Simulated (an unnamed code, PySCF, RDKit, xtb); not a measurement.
**NaSiHSO: a search for the lowest isomer**

Task: start from the formula NaSiHSO, draw up candidate structures, narrow them down in stages, and characterise the one that lies lowest at 298.15 K.

Plan: many cheap relaxations first (GFN2-xTB), then density-functional screening, relaxation at B3LYP-D3(BJ)/def2-SVP, vibrations and a final energy. The numbers are computed, not measured.

4 further runs of the same task are left out: 4 set aside as unsound or not needed.

## Step 1: Candidates

All bonding patterns within simple valence rules are listed by program: one Lewis structure each, at most two rings and one unusual centre or charged pair. O–O, O–halogen and N–halogen bonds and N–N–N chains are not drawn. That gives 43 candidates.

c013 [O]1[Na-][SiH+]S1; c018 [NaH-][Si+]1OS1; c060 O[S@]([Na])=[Si] (triplet); c065 [Na]/[SiH]=[O+]\[S-]; c089 O=[Si]1[Na-][SH+]1; c141 [Na-]1[O+]2S[Si@H]12; c152 O=[Si]=[S+][NaH-]; c184 [Na][S]O[SiH] (triplet); c204 O[S@]([Na])=[Si]; c227 O[Si]#[S][Na]; c230 [Na][O]S#[SiH]; c298 [Na][si-]1[oH+]s1; c302 [Na][O][SH]=[Si]; c336 [NaH-][O+]=[Si]=S; c341 O=[Si+][Na-][SH]; c344 [Na][Si]1=[SH]O1; c359 O1[Si@@H]2[Na-][S@+]12; c399 [Na]/[SiH]=[O+]/[S-]; c422 [Na][O][SH]=[Si] (triplet); c453 OS#[Si][Na]; c457 [Na][O][Si]#[SH]; c461 [O]1[Na-][S+]=[SiH]1; c562 O1[SiH+][Na-][S]1; c569 S=[Si]1[OH+][Na-]1; c600 [Na][S]O[SiH]; c612 [Na][Si]OS (triplet); c645 [Na][O][SiH]=S; c646 [Na][Si@@H]1OS1; c650 [OH][Na-][Si+]=S; c701 O=[S]([Na])#[SiH]; c726 O=[SiH][S][Na]; c740 [Na][S@@]1=[SiH]O1; c745 O[Si]1=[S+][Na-]1; c769 [Na][Si]OS; c813 [Na][o+]1[siH-]s1; c838 O=[Si]=[SH][Na]; c862 O=[SH]#[Si][Na]; c903 O[Si]([Na])=S; c932 O1[Si@H]2[Na-][S@+]12; c939 S[Si+]1[O][Na-]1; and 3 more.

Candidates are built by distance geometry, with a force field where one applies, in up to four conformers (letters a to d). 10 starts with atoms placed at random are added, to find patterns that the rules miss.

## Step 2: Search with GFN2-xTB

All 56 starts are relaxed the same way. One of them, c013a (enumerated, embedded by distance geometry and UFF), in full:

Contents of start.xyz:

```xyz
5
c013a
Na    -2.129366     0.973226     0.664582
O     -2.719663    -0.966694     0.599745
S     -1.223768    -1.770956     0.158439
Si    -0.326868     0.023746    -0.763233
H     -0.094016     0.406660    -2.184613
```

On the command line:

```sh
$ xtb start.xyz --gfn 2 --opt
```

What it wrote, shortened:

```text
* xtb version 6.7.1
[...]
          :  # basis functions                  29          :
[...]
          :  # electrons                        18          :
[...]
          :  Hamiltonian                  GFN2-xTB          :
[...]
          :  net charge                          0          :
          :  unpaired electrons                  0          :
[...]
   *** convergence criteria satisfied after 21 iterations ***
[...]
   *** GEOMETRY OPTIMIZATION CONVERGED AFTER 17 ITERATIONS ***
[...]
   *** convergence criteria satisfied after 3 iterations ***
[...]
         ::                     SUMMARY                     ::
         :::::::::::::::::::::::::::::::::::::::::::::::::::::
         :: total energy              -9.786210484003 Eh    ::
         :: gradient norm              0.000695615827 Eh/a0 ::
         :: HOMO-LUMO gap              1.620319046670 eV    ::
         ::.................................................::
         :: SCC energy                -9.820676952725 Eh    ::
         :: -> isotropic ES            0.114094588143 Eh    ::
         :: -> anisotropic ES         -0.021914283354 Eh    ::
         :: -> anisotropic XC         -0.001739225736 Eh    ::
         :: -> dispersion             -0.003438931050 Eh    ::
         :: repulsion energy           0.034466468722 Eh    ::
         :: add. restraining           0.000000000000 Eh    ::
         :: total charge              -0.000000000000 e     ::
         :::::::::::::::::::::::::::::::::::::::::::::::::::::
[...]
         9        2.0000           -0.3080721              -8.3831 (HOMO)
        10                         -0.2485265              -6.7628 (LUMO)
[...]
     #   Z          covCN         q      C6AA      α(0)
     1  11 Na       2.010     0.595    69.506    26.980
     2   8 O        1.517    -0.641    26.275     6.913
     3  16 S        2.329    -0.218   150.371    20.639
     4  14 Si       2.558     0.340   182.624    29.645
     5   1 H        0.913    -0.076     4.787     3.422
[...]
     #   Z sym  total        # sym  WBO       # sym  WBO       # sym  WBO
 ---------------------------------------------------------------------------
     1  11 Na   0.714 --     4 Si   0.478     2 O    0.198
     2   8 O    1.809 --     3 S    1.466     1 Na   0.198     4 Si   0.141
     3  16 S    2.909 --     2 O    1.466     4 Si   1.417
     4  14 Si   2.944 --     3 S    1.417     5 H    0.909     1 Na   0.478
                             2 O    0.141
     5   1 H    0.994 --     4 Si   0.909
 ---------------------------------------------------------------------------
[...]
molecular dipole:
                 x           y           z       tot (Debye)
 q only:       -0.142       3.043      -0.137
   full:       -0.674       2.535       0.526       6.799
molecular quadrupole (traceless):
[...]
          | TOTAL ENERGY               -9.786210484003 Eh   |
          | GRADIENT NORM               0.000695615827 Eh/α |
          | HOMO-LUMO GAP               1.620319046670 eV   |
           -------------------------------------------------
[...]
```

## Step 3: The minima found

55 of the 56 relaxations converged; 29 ended on a minimum already found. 

```csv
label,start,SMILES after,spin,energy (kcal/mol),note
c461a,drawn and random,[O]1[Na][S][SiH]1 ‡,singlet,0.0,
c769a,drawn and random,[O]1[Na][SH][Si]1 ‡,singlet,16.8,bonds changed
c939a,drawn,[Na][O][Si][SH] ‡,singlet,19.5,
c992a,drawn and random,[OH]1[Na][S][Si]1 ‡,singlet,24.1,bonds changed
c089a,drawn,[O][Si][SH][Na] ‡,singlet,25.1,
c336a,drawn,[NaH][O][Si][S] ‡,singlet,25.5,
c185,random and drawn,[Na][OH][Si][S] ‡,singlet,26.5,
c569a,drawn,[Na][OH][Si][S] ‡,singlet,26.5,
c152a,drawn,[O][Si][S][NaH] ‡,singlet,27.5,
c745a,drawn,[OH][Si][S][Na] ‡,singlet,33.9,
c740a,drawn,[Na]1[O]2[SiH][S]12 ‡,singlet,59.5,bonds changed
c065a,drawn,[O]1[SiH][Na][S]1 ‡,singlet,62.0,bonds changed
c018a,drawn and random,[NaH][O]1[Si][S]1 ‡,singlet,67.6,bonds changed
c399a,drawn,[SiH][O]1[Na][S]1 ‡,singlet,68.2,bonds changed
c230a,drawn,[Na][O][S][SiH] ‡,singlet,72.9,bonds changed
c061,random,[NaH][S][O][Si] ‡,singlet,74.8,
c184a,drawn,[SiH][O][Na][S] ‡,triplet,75.9,bonds changed
c650a,drawn,[OH][Na][Si][S] ‡,singlet,77.1,
c060a,drawn,[OH][Si]([Na])[S] ‡,triplet,79.2,bonds changed
c612b,drawn,[Si][O][Na][SH] ‡,triplet,92.5,bonds changed
c944b,drawn,[H]1[Si][S]2[O][Na]12 ‡,singlet,92.8,bonds changed
c944a,drawn,[SiH][S]1[O][Na]1 ‡,singlet,93.0,bonds changed
```

‡ marks the bonded skeleton alone, with all bonds drawn single: no Lewis structure was assigned that passes a check against the bond lengths.

GFN2-xTB has no spin polarisation, so it can't rank spin states and is rough for open shells.

## Step 4: Single points on the low minima

A choice of the minima (the low ones first, few conformers of a pattern, up to a cap) and the lowest that fell apart get a single point at r2SCAN-D4/def2-SVP on the tight-binding geometry, and one at HF/STO-3G for comparison. The lowest singlets are also tried as triplets at the same geometry (label ending in t). The first, c461a:

Contents of input.yaml:

```yaml
crystal:
  periodic: [false, false, false]
  atoms:
    - {symbol: Na, position_ang: [-2.168288, 0.359860, 1.575477]}
    - {symbol: O, position_ang: [-2.143049, 0.713367, -0.400085]}
    - {symbol: S, position_ang: [-0.365304, -1.586282, 0.512676]}
    - {symbol: Si, position_ang: [-1.165487, -0.356610, -0.901632]}
    - {symbol: H, position_ang: [-0.800196, -0.522920, -2.287887]}
basis:
  gaussian: {orbitals: def2-SVP}
magnetization: {spin_polarized: false}
hamiltonian: {xc: {name: r2SCAN}, dispersion: d4}
scf: {lower_state_search: "off"}
```

On the command line:

```sh
$ dft run input.yaml --threads 1 --pin off --max-ram 2610MiB --events-out events.jsonl --progress --plain --runs-dir runs
```

What it wrote, shortened:

```text
Warning: RAYON_NUM_THREADS=1 ignored (pool sized by the plan → 1); use --threads N
Functional definition: r2SCAN
  name "r2SCAN"
[...]
777 factors; their error is unknown
[...]
mean field -25183.31155310 eV, -925.4696297147 hartree, gradient 5.1e-6 eV, S^2 0.000000; 0 other end points of the search recorded, 0 dependent functions left out
reference -25183.31157066 eV, -925.4696303600 hartree; 25, 25 occupied and 45, 45 virtual orbitals, 777 factors
Total energy: -25183.33899677 eV, -925.4706382512 hartree
Checks for a lower state left out: stability, starts, cluster_reference, orbital_swaps, neighbouring_geometries, increment
```

It took 3.9 s on 1 thread of Intel Xeon at 2.50GHz (Skylake/Cascade Lake), shared host.

Relative energies in kcal/mol, each column from its lowest structure that stays in one piece:

```csv
label,SMILES,spin,GFN2-xTB,HF/STO-3G,r2SCAN-D4/def2-SVP
c461a,[O]1[Na][S][SiH]1 ‡,singlet,0.0,23.9,0.0
c992a,[OH]1[Na][S][Si]1 ‡,singlet,24.1,0.0,5.9
c745a,[OH][Si][S][Na] ‡,singlet,33.9,34.6,17.9
c769a,[O]1[Na][SH][Si]1 ‡,singlet,16.8,7.1,21.4
c185,[Na][OH][Si][S] ‡,singlet,26.5,50.9,22.6
c569a,[Na][OH][Si][S] ‡,singlet,26.5,52.0,23.1
c939a,[Na][O][Si][SH] ‡,singlet,19.5,29.2,31.9
c089a,[O][Si][SH][Na] ‡,singlet,25.1,66.1,45.5
c992at,[OH]1[Na][S][Si]1 ‡,triplet,–,–,57.4
c745at,[OH][Si][S][Na] ‡,triplet,–,–,72.9
c461at,[O]1[Na][S][SiH]1 ‡,triplet,–,–,89.5
c336a,[NaH][O][Si][S] ‡,singlet,25.5,140.0,91.3
c152a,[O][Si][S][NaH] ‡,singlet,27.5,149.9,99.0
```

‡ marks the bonded skeleton alone, with all bonds drawn single: no Lewis structure was assigned that passes a check against the bond lengths.

## Step 5: Refinement at B3LYP-D3(BJ)/def2-SVP

3 candidates are relaxed at B3LYP-D3(BJ)/def2-SVP (chosen among the lowest in one piece). The first, c461a:

input.yaml, as its differences from that of step 4:

```diff
@@ -9,5 +9,10 @@
 basis:
-  gaussian: {orbitals: def2-SVP}
-magnetization: {spin_polarized: false}
-hamiltonian: {xc: {name: r2SCAN}, dispersion: d4}
-scf: {lower_state_search: "off"}
+  gaussian:
+    orbitals: def2-SVP
+hamiltonian:
+  xc: {name: B3LYP}
+  dispersion: d3bj
+relax:
+  f_tol: 0.003
+scf:
+  lower_state_search: "off"
```

On the command line:

```sh
$ dft run input.yaml --threads 1 --pin off --max-ram 2610MiB --events-out events.jsonl --progress --plain --runs-dir runs
```

What it wrote, shortened:

```text
Warning: RAYON_NUM_THREADS=1 ignored (pool sized by the plan → 1); use --threads N
[...]
Functional definition: B3LYP
  name "B3LYP"
[...]
682 factors; integrals over basis functions are off by at most 3.7e-4 eV
[...]
mean field -25187.58844587 eV, -925.6268026253 hartree, gradient 1.1e-6 eV, S^2 0.000000; 0 other end points of the search recorded, 0 dependent functions left out
[...]
reference -25187.58869879 eV, -925.6268119197 hartree; 25, 25 occupied and 45, 45 virtual orbitals, 682 factors
relax step   1: F+E_penalty+E_count = -25187.84648582 eV  Δ(F+E_penalty+E_count) = +0.000e0 eV  max|allowed force component| = 1.934e0 eV/Å  Δτ_max = 0.0000 Å  (15 SCF iters, accepted)
[...]
relax step   5: F+E_penalty+E_count = -25188.02024307 eV  Δ(F+E_penalty+E_count) = -4.808e-4 eV  max|allowed force component| = 5.124e-2 eV/Å  Δτ_max = 0.0095 Å  (21 SCF iters, accepted)
[...]
relax step   6: F+E_penalty+E_count = -25188.02038416 eV  Δ(F+E_penalty+E_count) = -1.411e-4 eV  max|allowed force component| = 2.009e-3 eV/Å  Δτ_max = 0.0034 Å  (14 SCF iters, accepted)
Total energy: -25188.02063944 eV, -925.6426854457 hartree
Atom 0 at    -2.135593     0.309452     1.633042 Å, force     0.000353    -0.000265    -0.000301 eV/Å
Atom 1 at    -2.176469     0.770364    -0.487291 Å, force     0.000527    -0.000722    -0.000816 eV/Å
Atom 2 at    -0.377825    -1.576463     0.538880 Å, force    -0.000656     0.000706    -0.000490 eV/Å
Atom 3 at    -1.158521    -0.369473    -0.876572 Å, force     0.000077    -0.000089     0.002009 eV/Å
Atom 4 at    -0.793915    -0.526465    -2.309511 Å, force    -0.000301     0.000371    -0.000402 eV/Å
Dipole moment:    -0.483323     0.410026     0.858926 e Å
Checks for a lower state left out: stability, starts, cluster_reference, orbital_swaps, neighbouring_geometries, increment
```

It took 29 s on 1 thread of Intel Xeon at 2.50GHz (Skylake/Cascade Lake), shared host.

Energy change by step (eV): 0.0000, -0.1184, -0.1713, -0.1733, -0.1738, -0.1739.

After the run. Bond lengths: Na1–O2 2.170 Å, Na1–S3 2.801 Å, O2–Si4 1.577 Å, S3–Si4 2.017 Å, Si4–H5 1.487 Å. Some angles: Na1–O2–Si4 94.3°, O2–Na1–S3 76.9°, Na1–S3–Si4 68.2°, O2–Si4–S3 120.6°, O2–Si4–H5 118.2°.

## Step 6: The relaxed candidates

```
label     spin  r2SCAN-D4/def2-SVP (kcal/mol)  B3LYP-D3(BJ)/def2-SVP, relaxed (kcal/mol)  time
c461a  singlet                            0.0                                        0.0  29 s
c992a  singlet                            5.9                                        1.8  28 s
c745a  singlet                           17.9                                       17.9  41 s
```

c461a: Bond lengths: Na1–O2 2.170 Å, Na1–S3 2.801 Å, O2–Si4 1.577 Å, S3–Si4 2.017 Å, Si4–H5 1.487 Å. Some angles: Na1–O2–Si4 94.3°, O2–Na1–S3 76.9°, Na1–S3–Si4 68.2°, O2–Si4–S3 120.6°, O2–Si4–H5 118.2°.

c992a: Bond lengths: Na1–O2 2.175 Å, Na1–S3 2.590 Å, O2–Si4 1.794 Å, S3–Si4 2.067 Å, O2–H5 0.968 Å. Angles: Na1–O2–Si4 101.0°, O2–Na1–S3 76.7°, Na1–S3–Si4 81.7°, O2–Si4–S3 100.6°, Na1–O2–H5 147.4°, Si4–O2–H5 111.6°.

c745a: Bond lengths: Na1–S3 2.569 Å, O2–Si4 1.686 Å, S3–Si4 2.076 Å, O2–H5 0.967 Å. Angles: Na1–S3–Si4 74.4°, O2–Si4–S3 107.9°, Si4–O2–H5 112.5°.

## Step 7: Vibrations and thermal terms

The lowest few in one piece go on as finalists. Harmonic vibrations at B3LYP-D3(BJ)/def2-SVP test each finalist and give the zero-point energy and the thermal terms. The first, c461a:

Contents of input.yaml:

```yaml
basis:
  gaussian:
    orbitals: def2-SVP
crystal:
  periodic: [false, false, false]
  atoms:
    - {symbol: Na, position_ang: [-2.135593, 0.309452, 1.633042]}
    - {symbol: O, position_ang: [-2.176469, 0.770364, -0.487291]}
    - {symbol: S, position_ang: [-0.377825, -1.576463, 0.538880]}
    - {symbol: Si, position_ang: [-1.158521, -0.369473, -0.876572]}
    - {symbol: H, position_ang: [-0.793915, -0.526465, -2.309511]}
hamiltonian:
  xc: {name: B3LYP}
  dispersion: d3bj
scf:
  lower_state_search: off
phonons: {}
```

On the command line:

```sh
$ dft run input.yaml --threads 1 --pin off --max-ram 2610MiB --events-out events.jsonl --progress --plain --runs-dir runs
```

What it wrote, shortened:

```text
Warning: RAYON_NUM_THREADS=1 ignored (pool sized by the plan → 1); use --threads N
Functional definition: B3LYP
  name "B3LYP"
[...]
681 factors; integrals over basis functions are off by at most 4.3e-4 eV
[...]
mean field -25187.76358933 eV, -925.6332390286 hartree, gradient 1.3e-6 eV, S^2 0.000000; 0 other end points of the search recorded, 0 dependent functions left out
[...]
reference -25187.76384493 eV, -925.6332484218 hartree; 25, 25 occupied and 45, 45 virtual orbitals, 681 factors
[...]
681 factors; integrals over basis functions are off by at most 4.3e-4 eV
mean field -25187.76357327 eV, -925.6332384384 hartree, gradient 1.4e-6 eV, S^2 0.000000; 0 other end points of the search recorded, 0 dependent functions left out
[...]
reference -25187.76382888 eV, -925.6332478319 hartree; 25, 25 occupied and 45, 45 virtual orbitals, 681 factors
[...]
681 factors; integrals over basis functions are off by at most 4.3e-4 eV
[...]
mean field -25187.76356618 eV, -925.6332381777 hartree, gradient 1.8e-6 eV, S^2 0.000000; 0 other end points of the search recorded, 0 dependent functions left out
[...]
reference -25187.76382183 eV, -925.6332475727 hartree; 25, 25 occupied and 45, 45 virtual orbitals, 681 factors
Total energy: -25188.02063370 eV, -925.6426852348 hartree
Atom 0 at    -2.135593     0.309452     1.633042 Å, force     0.000274    -0.000200    -0.000147 eV/Å
Atom 1 at    -2.176469     0.770364    -0.487291 Å, force     0.000659    -0.000848    -0.000982 eV/Å
Atom 2 at    -0.377825    -1.576463     0.538880 Å, force    -0.000604     0.000661    -0.000583 eV/Å
Atom 3 at    -1.158521    -0.369473    -0.876572 Å, force    -0.000014    -0.000001     0.002122 eV/Å
Atom 4 at    -0.793915    -0.526465    -2.309511 Å, force    -0.000315     0.000388    -0.000410 eV/Å
Dipole moment:    -0.483322     0.410023     0.858927 e Å
Vibrations: 168.63 172.32 314.90 399.54 541.64 623.75 839.36 1090.74 2235.26 cm⁻¹, zero-point energy 0.395890 eV
Checks for a lower state left out: stability, starts, cluster_reference, orbital_swaps, neighbouring_geometries, increment
```

Run time: 99 s. Hardware: 1 thread of Intel Xeon at 2.50GHz (Skylake/Cascade Lake), shared host.

## Step 8: Zero-point energy and free-energy terms

At 298.15 K and 1 atm, ideal gas, rigid rotor and harmonic oscillator:

```csv
label,SMILES,spin,point group,lowest mode (cm⁻¹),zero-point (kcal/mol),G − E (kcal/mol)
c461a,[O]1[Na][S][SiH]1 ‡,singlet,Cs,169,9.1,-9.2
c992a,[OH]1[Na][S][Si]1 ‡,singlet,Cs,120,10.5,-8.0
c745a,[OH][Si][S][Na] ‡,singlet,Cs,80,10.3,-8.8
```

‡ marks the bonded skeleton alone, with all bonds drawn single: no Lewis structure was assigned that passes a check against the bond lengths.

## Step 9: Last filter: a higher level

Each finalist gets a single point at CCSD(T)/def2-TZVPP.

c461a, CCSD(T)/def2-TZVPP:

input.yaml, as its differences from that of step 7:

```diff
@@ -1,4 +1 @@
-basis:
-  gaussian:
-    orbitals: def2-SVP
 crystal:
@@ -11,7 +8,7 @@
     - {symbol: H, position_ang: [-0.793915, -0.526465, -2.309511]}
-hamiltonian:
-  xc: {name: B3LYP}
-  dispersion: d3bj
-scf:
-  lower_state_search: off
-phonons: {}
+basis:
+  gaussian:
+    orbitals: def2-TZVPP
+correlation:
+  method: ccsd_t
+  frozen_orbitals: {O: 1, H: 0, S: 5, Si: 5, Na: 1}
```

On the command line:

```sh
$ dft run input.yaml --threads 1 --pin off --max-ram 2610MiB --events-out events.jsonl --progress --plain --runs-dir runs
```

What it wrote, shortened:

```text
Warning: RAYON_NUM_THREADS=1 ignored (pool sized by the plan → 1); use --threads N
Functional definition: HF
  name "HF"
[...]
1051 factors; integrals over basis functions are off by at most 1.2e-3 eV
[...]
mean field -25141.85751629 eV, -923.9462219606 hartree, gradient 2.3e-6 eV, S^2 0.000000; 0 other end points of the search recorded, 0 dependent functions left out
12 core orbitals not correlated: weight in the atoms' cores, before any rotation towards them, 1.000 or more for the frozen orbitals, at most 0.000 for the correlated occupied ones
reference -25141.85751629 eV, -923.9462219606 hartree; 13, 13 occupied and 136, 136 virtual orbitals, 1051 factors
second order -18.93953354 eV of doubles, -0.00000000 eV of singles
cycle   1  -18.96323092 eV  change   -2.4e-2 eV  update   1.1e-1
[...]
cycle  10  -19.51986617 eV  change   -1.4e-5 eV  update   1.6e-5
perturbative correction -0.79150032 eV, -0.0290871003 hartree
Total energy: -25162.16888278 eV, -924.6926509115 hartree
```

Wall time 88 s (1 thread of Intel Xeon at 2.50GHz (Skylake/Cascade Lake), shared host); peak memory 1.2 GiB.

## Step 10: c992a at CCSD(T)/def2-TZVPP

Contents of input.yaml:

```yaml
basis:
  gaussian:
    orbitals: def2-TZVPP
crystal:
  periodic: [false, false, false]
  atoms:
    - {symbol: Na, position_ang: [-3.968463, -0.208015, 0.467925]}
    - {symbol: O, position_ang: [-1.812926, -0.494489, 0.487922]}
    - {symbol: S, position_ang: [-3.219557, 0.747511, -1.820297]}
    - {symbol: Si, position_ang: [-1.362185, 0.182887, -1.111065]}
    - {symbol: H, position_ang: [-1.037563, -0.815601, 0.969345]}
correlation:
  method: ccsd_t
  frozen_orbitals: {O: 1, H: 0, S: 5, Si: 5, Na: 1}
```

On the command line:

```sh
$ dft run input.yaml --threads 1 --pin off --max-ram 2610MiB --events-out events.jsonl --progress --plain --runs-dir runs
```

What it wrote, shortened:

```text
Warning: RAYON_NUM_THREADS=1 ignored (pool sized by the plan → 1); use --threads N
Functional definition: HF
  name "HF"
[...]
1061 factors; integrals over basis functions are off by at most 7.5e-4 eV
[...]
mean field -25141.46661865 eV, -923.9318567373 hartree, gradient 1.9e-6 eV, S^2 0.000000; 0 other end points of the search recorded, 0 dependent functions left out
12 core orbitals not correlated: weight in the atoms' cores, before any rotation towards them, 1.000 or more for the frozen orbitals, at most 0.000 for the correlated occupied ones
reference -25141.46661865 eV, -923.9318567373 hartree; 13, 13 occupied and 136, 136 virtual orbitals, 1061 factors
second order -18.84844468 eV of doubles, -0.00000000 eV of singles
cycle   1  -19.05821807 eV  change   -2.1e-1 eV  update   1.0e-1
[...]
cycle  10  -19.57636221 eV  change    3.5e-6 eV  update   2.4e-5
perturbative correction -0.78159643 eV, -0.0287231389 hartree
Total energy: -25161.82457729 eV, -924.6799979181 hartree
```

Run time: 90 s. Hardware: 1 thread of Intel Xeon at 2.50GHz (Skylake/Cascade Lake), shared host; peak memory 1.2 GiB.

## Step 11: The ranking

Energies in kcal/mol from c461a; G adds the thermal terms to the CCSD(T)/def2-TZVPP energy. The columns left of the relaxed level are at the tight-binding geometries.

```
label               SMILES     spin  GFN2-xTB  HF/STO-3G  r2SCAN-D4/def2-SVP  B3LYP-D3(BJ)/def2-SVP  HF/def2-TZVPP  MP2/def2-TZVPP  CCSD(T)/def2-TZVPP     G  share at equilibrium     T1
c461a  [O]1[Na][S][SiH]1 ‡  singlet       0.0        0.0                 0.0                    0.0            0.0             0.0                 0.0   0.0               100.0 %  0.015
c992a  [OH]1[Na][S][Si]1 ‡  singlet      24.1      -23.9                 5.9                    1.8            9.0            11.1                 7.9   9.2               < 0.1 %  0.015
c745a    [OH][Si][S][Na] ‡  singlet      33.9       10.7                17.9                   17.9           20.2            22.5                19.6  20.0               < 0.1 %  0.015
```

‡ marks the bonded skeleton alone, with all bonds drawn single: no Lewis structure was assigned that passes a check against the bond lengths.

Lowest found: c461a, `[O]1[Na][S][SiH]1` ‡, a singlet of point group Cs. Bond lengths: Na1–O2 2.170 Å, Na1–S3 2.801 Å, O2–Si4 1.577 Å, S3–Si4 2.017 Å, Si4–H5 1.487 Å. Some angles: Na1–O2–Si4 94.3°, O2–Na1–S3 76.9°, Na1–S3–Si4 68.2°, O2–Si4–S3 120.6°, O2–Si4–H5 118.2°.

```xyz
5

Na   -2.1356    0.3095    1.6330
O    -2.1765    0.7704   -0.4873
S    -0.3778   -1.5765    0.5389
Si   -1.1585   -0.3695   -0.8766
H    -0.7939   -0.5265   -2.3095
```

‡ marks the bonded skeleton alone, with all bonds drawn single: no Lewis structure was assigned that passes a check against the bond lengths.

[end of part 1 of 2]
